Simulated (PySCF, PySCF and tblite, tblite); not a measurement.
# C6H10F2: a path driven as ring inversion, and NMR exchange, part 4 of 4

PySCF and tblite. Atoms count from 0. The steps go on from the part before.

## 20. Single-point energy, saddle of leg 3: PBE0/def2-SVP

What the job is given:

```
{"job": {"kind": "sp", "xc": "PBE0", "basis": "def2-SVP", "pop": false}, "charge": 0, "multiplicity": 1}
F     -1.510553    -0.298750     1.524779
C     -1.403225    -0.265413     0.149917
C     -0.957290     1.120334    -0.308504
C      0.542880     1.400126    -0.105097
C      1.315691     0.242806     0.521440
F      1.066315     0.183953     1.876852
C      1.014194    -1.105377    -0.127242
C     -0.485706    -1.385607    -0.332388
H     -2.425315    -0.454312    -0.210797
H     -1.550787     1.854070     0.238147
H     -1.209314     1.208196    -1.366089
H      1.011294     1.619737    -1.065360
H      0.675778     2.270838     0.538045
H      2.394439     0.446362     0.448359
H      1.528398    -1.123873    -1.089125
H      1.455433    -1.879250     0.502108
H     -0.691346    -1.538630    -1.392677
H     -0.770886    -2.295210     0.197634
```

The log of the run:

```text
coarse grid: 14888 points
cycle   1  E = -433.3989295287  dE =  8.826e-01  |g| = 6.895e-01  |ddm| = 4.376e+00
cycle   2  E = -433.3416617650  dE =  5.727e-02  |g| = 9.322e-01  |ddm| = 1.649e+00
cycle   3  E = -433.4876384025  dE = -1.460e-01  |g| = 7.017e-02  |ddm| = 9.832e-01
cycle   4  E = -433.4884237064  dE = -7.853e-04  |g| = 3.539e-02  |ddm| = 8.959e-02
cycle   5  E = -433.4887203550  dE = -2.966e-04  |g| = 5.270e-03  |ddm| = 4.305e-02
cycle   6  E = -433.4887264762  dE = -6.121e-06  |g| = 4.675e-04  |ddm| = 8.951e-03
final grid: 144176 points
cycle   7  E = -433.5505679839  dE = -4.318e-05  |g| = 9.546e-03  |ddm| = 4.966e-02
cycle   8  E = -433.5505512208  dE =  1.676e-05  |g| = 1.332e-02  |ddm| = 2.123e-02
cycle   9  E = -433.5505891062  dE = -3.789e-05  |g| = 8.482e-04  |ddm| = 1.242e-02
cycle  10  E = -433.5505892374  dE = -1.312e-07  |g| = 2.499e-04  |ddm| = 1.175e-03
cycle  11  E = -433.5505892488  dE = -1.138e-08  |g| = 3.342e-05  |ddm| = 3.230e-04
cycle  12  E = -433.5505892490  dE = -2.457e-10  |g| = 6.066e-06  |ddm| = 7.080e-05
converged SCF energy = -433.5505892490
```

Wall time 9.4 s (1 thread of Arm Neoverse V1, shared host); peak memory 0.6 GiB.

This run: HOMO -8.36 eV, LUMO 1.20 eV; dipole 3.28 D.

**Single-point energy, saddle of leg 1: PBE0/def2-SVP**

What the job is given:

```
{"job": {"kind": "sp", "xc": "PBE0", "basis": "def2-SVP", "pop": false}, "charge": 0, "multiplicity": 1}
F     -2.642719    -0.708776     0.063419
C     -1.403561    -0.295631    -0.399936
C     -0.994125     0.985534     0.305436
C      0.346461     1.412785    -0.273897
C      1.438982     0.443717     0.160369
F      1.842005     0.818378     1.437830
C      1.034535    -1.039919     0.216674
C     -0.403060    -1.435729    -0.184202
H     -1.553072    -0.095297    -1.469840
H     -0.903464     0.809210     1.378295
H     -1.753733     1.751250     0.144269
H      0.292499     1.435863    -1.363759
H      0.619114     2.408681     0.078169
H      2.334479     0.579808    -0.458994
H      1.728912    -1.611196    -0.399595
H      1.205563    -1.349963     1.249027
H     -0.370212    -2.044307    -1.088706
H     -0.818602    -2.064406     0.605441
```

The log of the run:

```text
coarse grid: 14888 points
cycle   1  E = -433.3986236745  dE =  8.690e-01  |g| = 6.825e-01  |ddm| = 4.220e+00
cycle   2  E = -433.3444094611  dE =  5.421e-02  |g| = 9.170e-01  |ddm| = 1.860e+00
cycle   3  E = -433.4834964723  dE = -1.391e-01  |g| = 7.671e-02  |ddm| = 1.108e+00
cycle   4  E = -433.4845210674  dE = -1.025e-03  |g| = 3.631e-02  |ddm| = 1.030e-01
cycle   5  E = -433.4848362829  dE = -3.152e-04  |g| = 4.368e-03  |ddm| = 4.330e-02
cycle   6  E = -433.4848403121  dE = -4.029e-06  |g| = 1.260e-03  |ddm| = 7.465e-03
final grid: 144176 points
cycle   7  E = -433.5482911219  dE = -4.799e-05  |g| = 9.481e-03  |ddm| = 4.226e-02
cycle   8  E = -433.5482742497  dE =  1.687e-05  |g| = 1.332e-02  |ddm| = 2.312e-02
cycle   9  E = -433.5483121216  dE = -3.787e-05  |g| = 1.028e-03  |ddm| = 1.394e-02
cycle  10  E = -433.5483123126  dE = -1.910e-07  |g| = 2.650e-04  |ddm| = 1.640e-03
cycle  11  E = -433.5483123256  dE = -1.305e-08  |g| = 4.448e-05  |ddm| = 3.297e-04
cycle  12  E = -433.5483123261  dE = -4.294e-10  |g| = 1.264e-05  |ddm| = 7.214e-05
converged SCF energy = -433.5483123261
```

Wall time 9.3 s (1 thread of Arm Neoverse V1, shared host); peak memory 0.61 GiB.

Key values: HOMO -8.59 eV, LUMO 1.35 eV; dipole 2.13 D.

## 21. Single-point energy, minimum 1: PBE0/def2-SVP

What the job is given:

```
{"job": {"kind": "sp", "xc": "PBE0", "basis": "def2-SVP", "pop": false}, "charge": 0, "multiplicity": 1}
F     -2.592976    -0.737024    -0.413190
C     -1.279638    -0.323495    -0.554154
C     -1.047263     0.916000     0.301154
C      0.355110     1.471216     0.039971
C      1.369535     0.345616    -0.194059
F      2.601610     0.739979     0.297896
C      0.938377    -0.940405     0.500345
C     -0.348123    -1.468477    -0.139199
H     -1.167068    -0.076533    -1.617651
H     -1.171329     0.640516     1.349362
H     -1.800662     1.668334     0.065550
H      0.342863     2.137491    -0.823540
H      0.686336     2.052173     0.902032
H      1.530876     0.163065    -1.264367
H      1.732652    -1.683189     0.418791
H      0.791162    -0.728632     1.560307
H     -0.112549    -2.081939    -1.009708
H     -0.881603    -2.097565     0.574891
```

The log of the run:

```text
coarse grid: 14888 points
cycle   1  E = -433.4071553497  dE =  8.836e-01  |g| = 6.740e-01  |ddm| = 4.343e+00
cycle   2  E = -433.3578838214  dE =  4.927e-02  |g| = 8.955e-01  |ddm| = 2.260e+00
cycle   3  E = -433.4893130267  dE = -1.314e-01  |g| = 8.066e-02  |ddm| = 1.401e+00
cycle   4  E = -433.4904893752  dE = -1.176e-03  |g| = 3.632e-02  |ddm| = 1.113e-01
cycle   5  E = -433.4908053639  dE = -3.160e-04  |g| = 4.246e-03  |ddm| = 4.500e-02
cycle   6  E = -433.4908090769  dE = -3.713e-06  |g| = 1.575e-03  |ddm| = 8.383e-03
final grid: 144176 points
cycle   7  E = -433.5538190375  dE = -4.888e-05  |g| = 9.858e-03  |ddm| = 5.771e-02
cycle   8  E = -433.5537991115  dE =  1.993e-05  |g| = 1.416e-02  |ddm| = 2.645e-02
cycle   9  E = -433.5538412970  dE = -4.219e-05  |g| = 1.029e-03  |ddm| = 1.631e-02
cycle  10  E = -433.5538414933  dE = -1.963e-07  |g| = 2.548e-04  |ddm| = 1.828e-03
cycle  11  E = -433.5538415056  dE = -1.226e-08  |g| = 4.617e-05  |ddm| = 3.072e-04
cycle  12  E = -433.5538415060  dE = -4.653e-10  |g| = 1.330e-05  |ddm| = 8.366e-05
converged SCF energy = -433.5538415060
```

Wall time 9.3 s (1 thread of Arm Neoverse V1, shared host); peak memory 0.61 GiB.

This run: HOMO -8.63 eV, LUMO 1.43 eV; dipole 0.45 D.

**Single-point energy, minimum 2: PBE0/def2-SVP**

What the job is given:

```
{"job": {"kind": "sp", "xc": "PBE0", "basis": "def2-SVP", "pop": false}, "charge": 0, "multiplicity": 1}
F     -2.314581    -0.899978     0.678616
C     -1.453447    -0.345875    -0.255631
C     -0.970008     1.007419     0.270477
C      0.395857     1.348061    -0.315384
C      1.461089     0.352496     0.152767
F      2.045665     0.832030     1.314596
C      0.870779    -1.029862     0.439832
C     -0.294646    -1.316602    -0.500583
H     -2.055831    -0.232623    -1.165943
H     -0.895236     0.948468     1.357676
H     -1.694184     1.785788     0.028627
H      0.342896     1.338071    -1.405035
H      0.699191     2.347397    -0.000641
H      2.280101     0.298101    -0.575674
H      1.640097    -1.795908     0.339403
H      0.517444    -1.046533     1.472300
H      0.036825    -1.233055    -1.536636
H     -0.659504    -2.332402    -0.343458
```

The log of the run:

```text
coarse grid: 14888 points
cycle   1  E = -433.4050820206  dE =  8.810e-01  |g| = 6.835e-01  |ddm| = 4.287e+00
cycle   2  E = -433.3517608771  dE =  5.332e-02  |g| = 9.142e-01  |ddm| = 1.824e+00
cycle   3  E = -433.4905458129  dE = -1.388e-01  |g| = 7.557e-02  |ddm| = 1.094e+00
cycle   4  E = -433.4915085169  dE = -9.627e-04  |g| = 3.701e-02  |ddm| = 1.028e-01
cycle   5  E = -433.4918347705  dE = -3.263e-04  |g| = 4.302e-03  |ddm| = 4.453e-02
cycle   6  E = -433.4918387510  dE = -3.981e-06  |g| = 9.576e-04  |ddm| = 7.869e-03
final grid: 144176 points
cycle   7  E = -433.5556650157  dE = -5.890e-05  |g| = 9.696e-03  |ddm| = 6.463e-02
cycle   8  E = -433.5556474541  dE =  1.756e-05  |g| = 1.364e-02  |ddm| = 2.357e-02
cycle   9  E = -433.5556869849  dE = -3.953e-05  |g| = 1.022e-03  |ddm| = 1.390e-02
cycle  10  E = -433.5556871757  dE = -1.908e-07  |g| = 2.932e-04  |ddm| = 1.670e-03
cycle  11  E = -433.5556871916  dE = -1.589e-08  |g| = 5.105e-05  |ddm| = 3.632e-04
cycle  12  E = -433.5556871921  dE = -5.709e-10  |g| = 1.042e-05  |ddm| = 9.550e-05
converged SCF energy = -433.5556871921
```

It took 9.4 s on 1 thread of Arm Neoverse V1, shared host; peak memory 0.6 GiB.

This run: HOMO -8.61 eV, LUMO 1.42 eV; dipole 2.36 D.

## 22. Single-point energy, minimum 3: PBE0/def2-SVP

What the job is given:

```
{"job": {"kind": "sp", "xc": "PBE0", "basis": "def2-SVP", "pop": false}, "charge": 0, "multiplicity": 1}
F     -2.482177     0.008364     0.700112
C     -1.487790    -0.186033    -0.245868
C     -0.750459     1.137056    -0.471170
C      0.447277     1.264822     0.463732
C      1.487836     0.187692     0.149095
F      2.211812    -0.075379     1.301534
C      0.842188    -1.111777    -0.340233
C     -0.551650    -1.289554     0.251767
H     -2.018174    -0.487856    -1.157976
H     -1.451130     1.954096    -0.294429
H     -0.417584     1.195657    -1.508479
H      0.893931     2.255871     0.379273
H      0.118040     1.135086     1.496159
H      2.229436     0.542878    -0.577692
H      0.782536    -1.099923    -1.429577
H      1.482048    -1.944484    -0.045474
H     -0.954313    -2.269193    -0.006681
H     -0.495192    -1.229511     1.340035
```

The log of the run:

```text
coarse grid: 14888 points
cycle   1  E = -433.4059414782  dE =  8.812e-01  |g| = 6.835e-01  |ddm| = 4.288e+00
cycle   2  E = -433.3526505153  dE =  5.329e-02  |g| = 9.140e-01  |ddm| = 1.824e+00
cycle   3  E = -433.4913791149  dE = -1.387e-01  |g| = 7.554e-02  |ddm| = 1.094e+00
cycle   4  E = -433.4923409599  dE = -9.618e-04  |g| = 3.700e-02  |ddm| = 1.027e-01
cycle   5  E = -433.4926669893  dE = -3.260e-04  |g| = 4.302e-03  |ddm| = 4.453e-02
cycle   6  E = -433.4926709701  dE = -3.981e-06  |g| = 9.569e-04  |ddm| = 7.887e-03
final grid: 144176 points
cycle   7  E = -433.5556633305  dE = -5.755e-05  |g| = 9.568e-03  |ddm| = 6.302e-02
cycle   8  E = -433.5556460432  dE =  1.729e-05  |g| = 1.350e-02  |ddm| = 2.314e-02
cycle   9  E = -433.5556846931  dE = -3.865e-05  |g| = 9.958e-04  |ddm| = 1.375e-02
cycle  10  E = -433.5556848742  dE = -1.811e-07  |g| = 2.897e-04  |ddm| = 1.610e-03
cycle  11  E = -433.5556848896  dE = -1.549e-08  |g| = 5.080e-05  |ddm| = 3.609e-04
cycle  12  E = -433.5556848902  dE = -5.707e-10  |g| = 1.008e-05  |ddm| = 9.363e-05
converged SCF energy = -433.5556848902
```

Run time: 9.4 s. Hardware: 1 thread of Arm Neoverse V1, shared host; peak memory 0.63 GiB.

This run: HOMO -8.61 eV, LUMO 1.42 eV; dipole 2.37 D.

Single-point energy, saddle of leg 4: PBE0/def2-SVP:

What the job is given:

```
{"job": {"kind": "sp", "xc": "PBE0", "basis": "def2-SVP", "pop": false}, "charge": 0, "multiplicity": 1}
F     -2.300749     0.029990     0.905515
C     -1.494395    -0.110474    -0.218982
C     -0.752132     1.205670    -0.412746
C      0.463211     1.259929     0.501253
C      1.468406     0.248824    -0.021989
F      2.613342     0.282074     0.758245
C      0.924587    -1.183693    -0.020266
C     -0.610253    -1.351653    -0.005991
H     -2.200850    -0.272601    -1.042733
H     -1.442270     2.019417    -0.185677
H     -0.441266     1.298430    -1.454814
H      0.910617     2.254473     0.501809
H      0.178161     1.008823     1.524013
H      1.800764     0.545990    -1.026116
H      1.336373    -1.711830    -0.881071
H      1.330615    -1.665879     0.870775
H     -0.877329    -2.098813    -0.753471
H     -0.906831    -1.758677     0.962248
```

The log of the run:

```text
coarse grid: 14888 points
cycle   1  E = -433.3979099056  dE =  8.695e-01  |g| = 6.823e-01  |ddm| = 4.222e+00
cycle   2  E = -433.3436966104  dE =  5.421e-02  |g| = 9.169e-01  |ddm| = 1.860e+00
cycle   3  E = -433.4827328803  dE = -1.390e-01  |g| = 7.668e-02  |ddm| = 1.108e+00
cycle   4  E = -433.4837559064  dE = -1.023e-03  |g| = 3.631e-02  |ddm| = 1.031e-01
cycle   5  E = -433.4840712025  dE = -3.153e-04  |g| = 4.365e-03  |ddm| = 4.335e-02
cycle   6  E = -433.4840752250  dE = -4.022e-06  |g| = 1.255e-03  |ddm| = 7.457e-03
final grid: 144176 points
cycle   7  E = -433.5482955450  dE = -4.655e-05  |g| = 9.370e-03  |ddm| = 4.096e-02
cycle   8  E = -433.5482786963  dE =  1.685e-05  |g| = 1.326e-02  |ddm| = 2.240e-02
cycle   9  E = -433.5483157820  dE = -3.709e-05  |g| = 9.693e-04  |ddm| = 1.373e-02
cycle  10  E = -433.5483159535  dE = -1.715e-07  |g| = 2.657e-04  |ddm| = 1.590e-03
cycle  11  E = -433.5483159668  dE = -1.325e-08  |g| = 4.341e-05  |ddm| = 3.227e-04
cycle  12  E = -433.5483159672  dE = -4.114e-10  |g| = 1.203e-05  |ddm| = 7.137e-05
converged SCF energy = -433.5483159672
```

It took 9.3 s on 1 thread of Arm Neoverse V1, shared host; peak memory 0.61 GiB.

In short: HOMO -8.59 eV, LUMO 1.35 eV; dipole 2.15 D.

## 23. Second level: PBE0/def2-SVP + D3(BJ)

What the job is given:

```
{"job": {"smiles": "F[C@H]1CC[C@@H](F)CC1", "charge": 0, "mult": 1, "motion": "ring", "what": "6-membered ring", "atoms": [1, 2, 3, 4, 6, 7], "ring": [1, 2, 3, 4, 6, 7], "study": "path", "level": {"kind": "nmr", "xc": "PBE0", "basis": "def2-SVP", "wide": true}, "fields": [90, 100, 600], "first": 3, "seed": 881, "kind": "pathvar"}, "charge": 0, "multiplicity": 1}
F     -2.630210    -0.750908    -0.121680
C     -1.331300    -0.383519    -0.425837
C     -1.052977     1.003844     0.138637
C      0.377652     1.422414    -0.189891
C      1.382005     0.397976     0.331353
F      1.356953     0.404580     1.715428
C      1.071978    -1.011485    -0.165873
C     -0.365889    -1.404668     0.162516
H     -1.274982    -0.378255    -1.523613
H     -1.187986     0.974005     1.221515
H     -1.762704     1.722229    -0.274119
H      0.507838     1.509780    -1.269960
H      0.589520     2.392601     0.261874
H      2.405751     0.687285     0.058347
H      1.234136    -1.036688    -1.244904
H      1.761367    -1.715432     0.302598
H     -0.587803    -2.396689    -0.233409
H     -0.502109    -1.430753     1.245361
```

The log of the run:

```text
stationary points (kcal/mol above the start)
  n  kind          group   xTB      DFT    lowest mode
  0  minimum      Cs       0.00     0.00     102.2
  1  saddle       C1       8.35    11.02    -181.7
  2  intermediate C2       4.26     7.42      57.9
  3  intermediate C2       3.47     6.23      50.4
  4  saddle       C2v      9.86     9.49    -117.8
  5  intermediate C2       3.47     6.23      50.4
  6  saddle       C1       8.35    11.02    -182.1
  7  minimum      Cs       0.00     0.00     102.1

GFN2-xTB energies: T/K, barrier G, reaction G (kcal/mol), k forward, k back (1/s)
 150.00     9.76    -0.00     0.0187     0.0185
 200.00     9.80    -0.00       80.6         80
 250.00     9.85    -0.00   1.22e+04   1.21e+04
 298.15     9.92    -0.00   3.08e+05   3.06e+05
 350.00    10.01    -0.00   3.65e+06   3.63e+06
 400.00    10.12    -0.00   2.14e+07   2.13e+07
 500.00    10.37    -0.00   2.48e+08   2.48e+08

PBE0/pcSseg-1 + D3(BJ) energies: T/K, barrier G, reaction G (kcal/mol), k forward, k back (1/s)
 150.00    10.48    -0.00    0.00162     0.0016
 200.00    10.51    -0.00       12.6       12.5
 250.00    10.57    -0.00   2.66e+03   2.64e+03
 298.15    10.64    -0.00   8.31e+04   8.26e+04
 350.00    10.75    -0.00   1.16e+06   1.15e+06
 400.00    10.86    -0.00   7.62e+06   7.59e+06
 500.00    11.14    -0.00   1.05e+08   1.05e+08

PBE0/def2-SVP + D3(BJ) energies: T/K, barrier G, reaction G (kcal/mol), k forward, k back (1/s)
 150.00    10.93    -0.00   0.000368   0.000363
 200.00    10.96    -0.00       4.29       4.26
 250.00    11.02    -0.00   1.16e+03   1.16e+03
 298.15    11.09    -0.00   4.27e+04   4.25e+04
 350.00    11.20    -0.00   6.73e+05   6.69e+05
 400.00    11.31    -0.00   4.82e+06    4.8e+06
 500.00    11.59    -0.00   7.45e+07   7.43e+07
```

Wall time 3.5 min (1 thread of Arm Neoverse V1, shared host); peak memory 0.86 GiB. This counts the runs that the step sums up.

Barriers by level (kcal/mol; entropies in cal/(mol K)). Zero-point and thermal terms come from xTB in every row. ΔG‡ leaves symmetry out; the rate counts equivalent paths (a factor of 1 or 2) and all 3 saddles; effective ΔG‡, where given, is the barrier that would give that rate by Eyring's equation alone:

```
                 level    ΔE‡  with zero-point    ΔH‡   ΔS‡  ΔG‡ (298 K)  ΔE of reaction  k at 298 K (1/s)  effective ΔG‡
              GFN2-xTB   9.86             9.72   9.46  -1.5         9.92            0.00           3.1e+05           9.97
PBE0/pcSseg-1 + D3(BJ)  10.57            10.55  10.25  -1.3        10.64            0.00           8.3e+04          10.74
PBE0/def2-SVP + D3(BJ)  11.02            11.00  10.70  -1.3        11.09            0.00           4.3e+04          11.14
```

## 24. Outcome

The summary covers parts 1 to 4.

| quantity | value |
| --- | --- |
| barrier (PBE0/pcSseg-1 + D3(BJ)) | ΔE‡ 10.6, ΔG‡(298 K) 10.6 kcal/mol |
| barrier (GFN2-xTB) | ΔE‡ 9.9 kcal/mol |
| rate at 298 K | 8.3e+04 s⁻¹ |
| end of the path | the start, renumbered or mirrored |
| coalescence of 19F F0 | 278 K at 600 MHz |

What this shows: DFT puts the top 10.6 kcal/mol above the start (xTB: 9.9); the rate from the DFT barrier is 8.3e+04 s⁻¹ at 298 K. An error of 1.4 kcal/mol changes that rate tenfold. The 19F lines of F0 and its partners, 10461 Hz apart at 600 MHz, merge at 278 K, so by this path alone the exchange at 298 K is intermediate, with broad lines, for them; other paths were not followed. It was not proven that each saddle links the two ends. Low legs of the path were not refined. PBE0/def2-SVP + D3(BJ) moves the barrier from 10.6 to 11.0 kcal/mol.
